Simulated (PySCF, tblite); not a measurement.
# C₆H₉BClN: geometry, infrared bands and NMR shifts

Wanted: the infrared bands and NMR shifts of C₆H₉BClN (`C=C[C@@H]1C#[N+][B@H-]1CCCl`), by calculation.

Computed with tblite 0.8.0 and PySCF 2.14.0, with density-fitted response routines of our own, on a single molecule in the gas phase. Atoms are numbered from 0 throughout.

## (1) The molecule as given

18 atoms, charge 0, multiplicity 1; geometry from: force field or distance geometry start.

Bonds of the start (Å): C0–C1 1.32, C1–C2 1.52, C2–C3 1.42, C3–N4 1.16, N4–B5 1.53, B5–C6 1.62, C6–C7 1.52, C7–Cl8 1.78, B5–C2 1.62, C0–H9 1.09, C0–H10 1.09, C1–H11 1.08, C2–H12 1.13, B5–H13 1.20, C6–H14 1.10, C6–H15 1.13, C7–H16 1.11, C7–H17 1.11.

## (2) Optimising the geometry with GFN2-xTB

What the job is given:

```
{"job": {"kind": "relax", "xc": "GFN2-xTB", "basis": "xTB"}, "charge": 0, "multiplicity": 1}
C     -2.643300     0.848200    -3.204000
C     -1.563000     1.421600    -2.698800
C     -1.018000     0.976200    -1.351800
C      0.313600     1.416300    -1.123500
N      1.178800     0.648900    -1.101800
B      0.008800    -0.280400    -1.421100
C     -0.214800    -1.368800    -0.245900
C     -1.440300    -2.227500    -0.515600
Cl    -1.652700    -3.433800     0.782000
H     -3.034400     1.174700    -4.162400
H     -3.176900     0.060100    -2.671700
H     -1.062000     2.202600    -3.244200
H     -1.696800     1.067100    -0.459100
H      0.124000    -0.782900    -2.506800
H      0.680600    -2.012900    -0.182900
H     -0.339000    -0.850700     0.745100
H     -1.329300    -2.770000    -1.480200
H     -2.359500    -1.604300    -0.566700
```

Started as:

```console
OMP_NUM_THREADS=1 python probes_run.py task.json out
```

The driver reads the jobs from task.json and runs them one after another.

The program printed:

```text
step      E/eV     max force
  0    -707.35311    6.867
  1    -707.49676    7.286
  2    -707.94720    2.658
  3    -708.08309    2.455
  4    -708.14933    0.937
  5    -708.18142    0.546
  6    -708.19426    0.499
  7    -708.21277    0.308
  8    -708.22110    0.332
  9    -708.23175    0.295
 10    -708.24750    0.232
 11    -708.25943    0.302
 12    -708.27604    0.635
 13    -708.29523    1.062
 14    -708.32371    0.765
 15    -708.37295    1.225
 16    -708.37958    2.329
 17    -708.43266    0.883
 18    -708.46238    0.603
 19    -708.50942    0.773
 20    -708.55945    0.899
 21    -708.59048    0.506
 22    -708.61912    0.737
 23    -708.63702    1.189
 24    -708.65656    0.700
 25    -708.67895    0.548
 26    -708.71351    0.264
 27    -708.73232    0.413
 28    -708.75969    0.397
 29    -708.77609    0.317
 30    -708.78592    0.215
 31    -708.79210    0.408
 32    -708.79845    0.335
 33    -708.80512    0.516
 34    -708.81116    0.470
 35    -708.81786    0.287
 36    -708.82255    0.188
 37    -708.82824    0.152
 38    -708.83151    0.114
 39    -708.83463    0.117
 40    -708.83782    0.160
 41    -708.83998    0.175
 42    -708.84107    0.260
 43    -708.84184    0.099
 44    -708.84275    0.065
 45    -708.84366    0.087
 46    -708.84472    0.083
 47    -708.84566    0.092
 48    -708.84679    0.108
 49    -708.84828    0.153
 50    -708.85002    0.160
 51    -708.85142    0.095
 52    -708.85230    0.066
 53    -708.85287    0.064
 54    -708.85329    0.054
 55    -708.85365    0.041
 56    -708.85394    0.038
 57    -708.85419    0.054
 58    -708.85443    0.052
 59    -708.85463    0.034
 60    -708.85482    0.039
 61    -708.85502    0.042
 62    -708.85528    0.065
 63    -708.85559    0.068
 64    -708.85592    0.047
 65    -708.85625    0.042
 66    -708.85662    0.050
 67    -708.85709    0.053
 68    -708.85765    0.064
 69    -708.85823    0.075
 70    -708.85887    0.093
 71    -708.85967    0.117
 72    -708.86058    0.104
 73    -708.86152    0.075
 74    -708.86243    0.077
 75    -708.86343    0.084
 76    -708.86378    0.190
 77    -708.86564    0.105
 78    -708.86704    0.095
 79    -708.86926    0.104
 80    -708.86995    0.075
 81    -708.87112    0.083
 82    -708.87198    0.117
 83    -708.87310    0.104
 84    -708.87422    0.098
 85    -708.87556    0.128
 86    -708.87722    0.095
 87    -708.87831    0.070
 88    -708.87914    0.067
 89    -708.87982    0.081
 90    -708.88060    0.100
 91    -708.88201    0.100
 92    -708.88457    0.136
 93    -708.88709    0.187
 94    -708.88857    0.189
 95    -708.88994    0.118
 96    -708.89092    0.098
 97    -708.89191    0.072
 98    -708.89279    0.065
 99    -708.89352    0.069
100    -708.89436    0.101
101    -708.89496    0.106
102    -708.89552    0.122
103    -708.89590    0.118
104    -708.89618    0.053
105    -708.89637    0.071
106    -708.89654    0.031
107    -708.89665    0.029
108    -708.89675    0.025
109    -708.89685    0.022
110    -708.89693    0.018
111    -708.89699    0.019
112    -708.89705    0.020
113    -708.89712    0.022
114    -708.89721    0.026
115    -708.89730    0.023
116    -708.89737    0.020
117    -708.89742    0.021
118    -708.89746    0.024
119    -708.89750    0.021
120    -708.89752    0.015
121    -708.89756    0.015
122    -708.89759    0.017
123    -708.89765    0.018
124    -708.89770    0.018
125    -708.89774    0.014
126    -708.89777    0.013
127    -708.89780    0.016
128    -708.89782    0.016
129    -708.89784    0.014
130    -708.89787    0.016
131    -708.89790    0.018
132    -708.89796    0.024
133    -708.89803    0.027
134    -708.89812    0.021
135    -708.89819    0.019
136    -708.89824    0.018
137    -708.89828    0.014
138    -708.89831    0.008
```

Hardware: 1 thread of Arm Neoverse N1, shared host.

Relaxation path: (not every step is listed)

```
step  energy from step 0 (eV)  largest force (eV/Å)
   0                   0.0000                6.8666
   1                  -0.1436                7.2865
   2                  -0.5941                2.6584
   3                  -0.7300                2.4555
   4                  -0.7962                0.9372
   5                  -0.8283                0.5464
   6                  -0.8411                0.4990
   7                  -0.8597                0.3082
   8                  -0.8680                0.3322
  20                  -1.2063                0.8991
  32                  -1.4453                0.3352
  44                  -1.4896                0.0650
  56                  -1.5008                0.0377
  68                  -1.5045                0.0640
  80                  -1.5168                0.0753
  92                  -1.5315                0.1361
 104                  -1.5431                0.0532
 116                  -1.5443                0.0204
 128                  -1.5447                0.0157
 133                  -1.5449                0.0269
 134                  -1.5450                0.0208
 135                  -1.5451                0.0191
 136                  -1.5451                0.0180
 137                  -1.5452                0.0141
 138                  -1.5452                0.0083
```

Distances of close pairs at the start and the end, largest changes first:

```
  bond  before (Å)  after (Å)  change (Å)
 N4–B5       1.528      3.373      +1.846
 C3–B5       1.749      2.411      +0.661
 B5–C6       1.617      1.581      -0.036
C6–H15       1.125      1.092      -0.033
B5–H13       1.202      1.169      -0.032
 C2–B5       1.624      1.593      -0.031
C2–H12       1.125      1.096      -0.029
 C2–C3       1.421      1.445      +0.025
```

The final coordinates are the input of the step that follows.

## (3) Vibrational analysis with GFN2-xTB

What the job is given:

```
{"job": {"kind": "ir", "xc": "GFN2-xTB", "basis": "xTB"}, "charge": 0, "multiplicity": 1}
C     -2.706848     1.345593    -3.062108
C     -1.417542     1.160719    -2.854354
C     -0.840937     0.753800    -1.523190
C      0.209781     1.681600    -1.170418
N      1.039324     2.422266    -0.904758
B     -0.134725    -0.673891    -1.549391
C     -0.258383    -1.624102    -0.291736
C     -1.491427    -2.515815    -0.444145
Cl    -1.670732    -3.604508     0.966310
H     -3.089917     1.621254    -4.029105
H     -3.437271     1.230230    -2.277416
H     -0.699041     1.281686    -3.652751
H     -1.609330     0.833690    -0.745641
H      0.454215    -1.002436    -2.504747
H      0.611269    -2.274931    -0.186456
H     -0.362417    -1.065979     0.641483
H     -1.412398    -3.155543    -1.322195
H     -2.407964    -1.929168    -0.498701
```

The program printed:

```text
mode    cm-1     km/mol
  1     -36.7      0.27
  2      12.7      1.82
  3      62.9      4.31
  4      64.9      0.54
  5     110.6      3.35
  6     171.6      4.46
  7     196.2      1.70
  8     229.9      0.30
  9     246.3      3.21
 10     379.5      0.75
 11     406.0      5.55
 12     452.3      2.66
 13     509.6      6.35
 14     641.5      3.35
 15     669.7     39.17
 16     732.7     34.62
 17     771.4      4.66
 18     845.0      5.38
 19     890.8     18.27
 20     917.0      2.17
 21     976.8     17.45
 22     978.8      8.40
 23    1012.0     39.33
 24    1019.0      4.22
 25    1034.0     43.26
 26    1071.0     27.38
 27    1113.9     27.86
 28    1136.4     51.47
 29    1171.3    195.42
 30    1207.2     22.37
 31    1219.5     25.07
 32    1243.6      5.83
 33    1274.3    122.64
 34    1287.0     11.69
 35    1412.3      5.60
 36    1441.5      0.23
 37    1492.5      1.67
 38    1707.5     27.13
 39    2394.4    296.73
 40    2660.8     85.88
 41    2925.8     18.80
 42    2975.5      3.78
 43    2982.4      8.38
 44    2991.2     14.84
 45    2995.9     15.83
 46    3075.6     19.10
 47    3098.4     24.32
 48    3132.1     38.48
```

Which atoms move in the most intense modes:

```
cm⁻¹  km/mol                                   atoms
 670    39.2    C7 29 %, H13 27 %, B5 22 %, Cl8 13 %
1012    39.3              C2 33 %, H12 23 %, N4 13 %
1034    43.3                        C6 42 %, C7 34 %
1136    51.5     H12 26 %, C2 13 %, B5 11 %, C1 10 %
1171   195.4    H12 37 %, C2 22 %, B5 18 %, H13 10 %
1274   122.6  H17 20 %, H15 19 %, H16 19 %, H14 18 %
2394   296.7                        C3 60 %, N4 40 %
2661    85.9                                H13 92 %
```

The optimised geometry no longer has the bonds of the starting formula, so what follows describes that rearranged structure.

## (4) Shielding tensors: PBE0/pcSseg-1

Settings changed since step 3:

```diff
@@ -1,2 +1,2 @@
-{"job": {"kind": "ir", "xc": "GFN2-xTB", "basis": "xTB"}, "charge": 0, "multiplicity": 1}
+{"job": {"kind": "nmr", "xc": "PBE0", "basis": "pcSseg-1"}, "charge": 0, "multiplicity": 1}
 C     -2.706848     1.345593    -3.062108
```

Method: GIAO PBE0/pcSseg-1 NMR shielding, non-relativistic, gas phase.

The program printed:

```text
coarse grid: 15872 points
cycle   1  E = -773.0837958432  dE =  1.019e+00  |g| = 5.297e-01  |ddm| = 3.815e+00
cycle   2  E = -772.9439437560  dE =  1.399e-01  |g| = 9.722e-01  |ddm| = 1.276e+00
cycle   3  E = -773.1487209885  dE = -2.048e-01  |g| = 1.870e-01  |ddm| = 8.385e-01
cycle   4  E = -773.1565717974  dE = -7.851e-03  |g| = 4.178e-02  |ddm| = 1.623e-01
cycle   5  E = -773.1569385287  dE = -3.667e-04  |g| = 1.198e-02  |ddm| = 4.040e-02
cycle   6  E = -773.1569724217  dE = -3.389e-05  |g| = 2.722e-03  |ddm| = 1.091e-02
cycle   7  E = -773.1569740170  dE = -1.595e-06  |g| = 1.154e-03  |ddm| = 3.438e-03
final grid: 149544 points
cycle   8  E = -773.2074194599  dE = -4.851e-05  |g| = 8.758e-03  |ddm| = 3.149e-02
cycle   9  E = -773.2074135159  dE =  5.944e-06  |g| = 9.919e-03  |ddm| = 1.522e-02
cycle  10  E = -773.2074384385  dE = -2.492e-05  |g| = 1.490e-03  |ddm| = 8.759e-03
cycle  11  E = -773.2074388813  dE = -4.428e-07  |g| = 5.337e-04  |ddm| = 1.596e-03
cycle  12  E = -773.2074389333  dE = -5.197e-08  |g| = 1.995e-04  |ddm| = 4.550e-04
cycle  13  E = -773.2074389420  dE = -8.675e-09  |g| = 4.003e-05  |ddm| = 1.603e-04
cycle  14  E = -773.2074389423  dE = -3.674e-10  |g| = 7.847e-06  |ddm| = 3.787e-05
converged SCF energy = -773.2074389423

GIAO shielding tensors (ppm)
atom      isotropic    diamagn.    paramagn.     s11        s22        s33       span
  0 C       62.352     251.105    -188.752    -49.987     78.340    158.703    208.690
  1 C       46.086     252.685    -206.599    -70.647     61.096    147.809    218.456
  2 C      148.675     250.742    -102.067    133.786    145.829    166.410     32.624
  3 C       69.291     263.644    -194.353    -48.986    -35.884    292.744    341.730
  4 N      -40.873     341.653    -382.526   -210.806   -202.259    290.446    501.253
  5 B       20.282     192.152    -171.870    -46.052    -10.696    117.593    163.645
  6 C      149.574     253.733    -104.159    113.980    164.625    170.117     56.137
  7 C      143.115     244.823    -101.708    116.322    139.040    173.983     57.661
  8 Cl     812.622    1144.635    -332.013    615.939    736.278   1085.647    469.708
  9 H       26.280      24.616       1.664     23.499     25.160     30.182      6.683
 10 H       26.303      30.482      -4.180     22.948     25.620     30.340      7.392
 11 H       25.461      27.674      -2.214     23.926     24.640     27.816      3.891
 12 H       28.348      34.872      -6.524     26.213     28.107     30.723      4.509
 13 H       24.699      31.438      -6.739     19.637     26.529     27.931      8.294
 14 H       29.275      31.922      -2.647     26.022     28.279     33.525      7.503
 15 H       29.682      34.542      -4.860     26.468     29.393     33.185      6.717
 16 H       28.205      27.296       0.909     22.048     28.481     34.085     12.038
 17 H       28.458      29.370      -0.911     21.725     28.815     34.835     13.110
```

Wall time 72 s (1 thread of Arm Neoverse N1, shared host); peak memory 1 GiB.

Shifts follow as δ = σ(reference) − σ, with reference shieldings (ppm) from runs at the same level and on the same kind of geometry: ¹H TMS 31.72, ¹³C TMS 186.9, ¹⁵N NH3 267.7, ¹¹B BF3·OEt2 100.1, ³⁵Cl HCl 950. The references are single molecules in the gas phase, so shifts against H2O, NH3, PH3, H3PO4 or CFCl3 are not on the usual liquid scales and can be off by tens of ppm. Each atom is listed at this fixed geometry, with no averaging over motion; a spectrum would average atoms that exchange fast.

```
atoms  σ (ppm)  δ (ppm)
   C1     46.1    140.8
   C0     62.4    124.6
   C3     69.3    117.6
   C7    143.1     43.8
   C2    148.7     38.2
   C6    149.6     37.4
  H13    24.70     7.02
  H11    25.46     6.26
   H9    26.28     5.44
  H10    26.30     5.41
  H16    28.20     3.51
  H12    28.35     3.37
  H17    28.46     3.26
  H14    29.28     2.44
  H15    29.68     2.04
   N4    -40.9    308.6
   B5     20.3     79.8
  Cl8      813      137
```

The run also stored atomic charges by several schemes (e):

```
atoms  Mulliken    IAO  Hirshfeld  ESP fit
   C0     -0.13  -0.32      -0.10    -0.48
   C1     -0.16  -0.12      -0.03    -0.08
   C2     -0.44  -0.29      -0.07    -0.12
   C3      0.10   0.15       0.09     0.32
   N4     -0.23  -0.24      -0.23    -0.45
   B5      0.44   0.25       0.21     0.23
   C6     -0.41  -0.41      -0.14    -0.02
   C7     -0.25  -0.22      -0.02    -0.29
  Cl8     -0.15  -0.11      -0.07    -0.15
```

Mayer bond orders: C0–C1 1.99, C1–C2 1.00, C2–C3 1.00, C3–N4 3.04, N4–B5 0.03, B5–C6 1.00, C6–C7 1.01, C7–Cl8 0.99, B5–C2 0.85.


## (5) Outcome

| quantity | value |
| --- | --- |
| strongest single infrared mode (GFN2-xTB) | 2394 cm⁻¹, 297 km/mol |
| zero-point energy (GFN2-xTB) | 84.8 kcal/mol |
| ¹³C shifts against TMS (PBE0/pcSseg-1) | 140.8, 124.6, 117.6, 43.8, 38.2, 37.4 ppm |
| ¹H shifts against TMS (PBE0/pcSseg-1) | 7.02, 6.26, 5.44, 5.41, 3.51, 3.37, 3.26, 2.44, 2.04 ppm |
| ¹⁵N shifts against NH3 (PBE0/pcSseg-1) | 308.6 ppm |
| ¹¹B shifts against BF3·OEt2 (PBE0/pcSseg-1) | 79.8 ppm |
| ³⁵Cl shifts against HCl (PBE0/pcSseg-1) | 137 ppm |

Over 138 steps the energy fell by 1.545 eV; of the close pairs, N4–B5 changed most, 1.528 to 3.373 Å. The lowest mode is imaginary (37i cm⁻¹), so the xTB geometry is not a minimum. The strongest single mode, at 2394 cm⁻¹, moves mainly C3 and N4. GFN2-xTB is a fitted tight-binding method: band positions and strengths are rough. Its intensities can rank the bands wrongly. The structure rearranged or came apart on optimisation; the results belong to the end geometry, not to the formula as drawn. Shifts at one fixed geometry are not the observed spectrum, which averages over the motion. At PBE0/pcSseg-1: Shielding is most anisotropic at N4 (span 501 ppm, paramagnetic term -383 ppm).
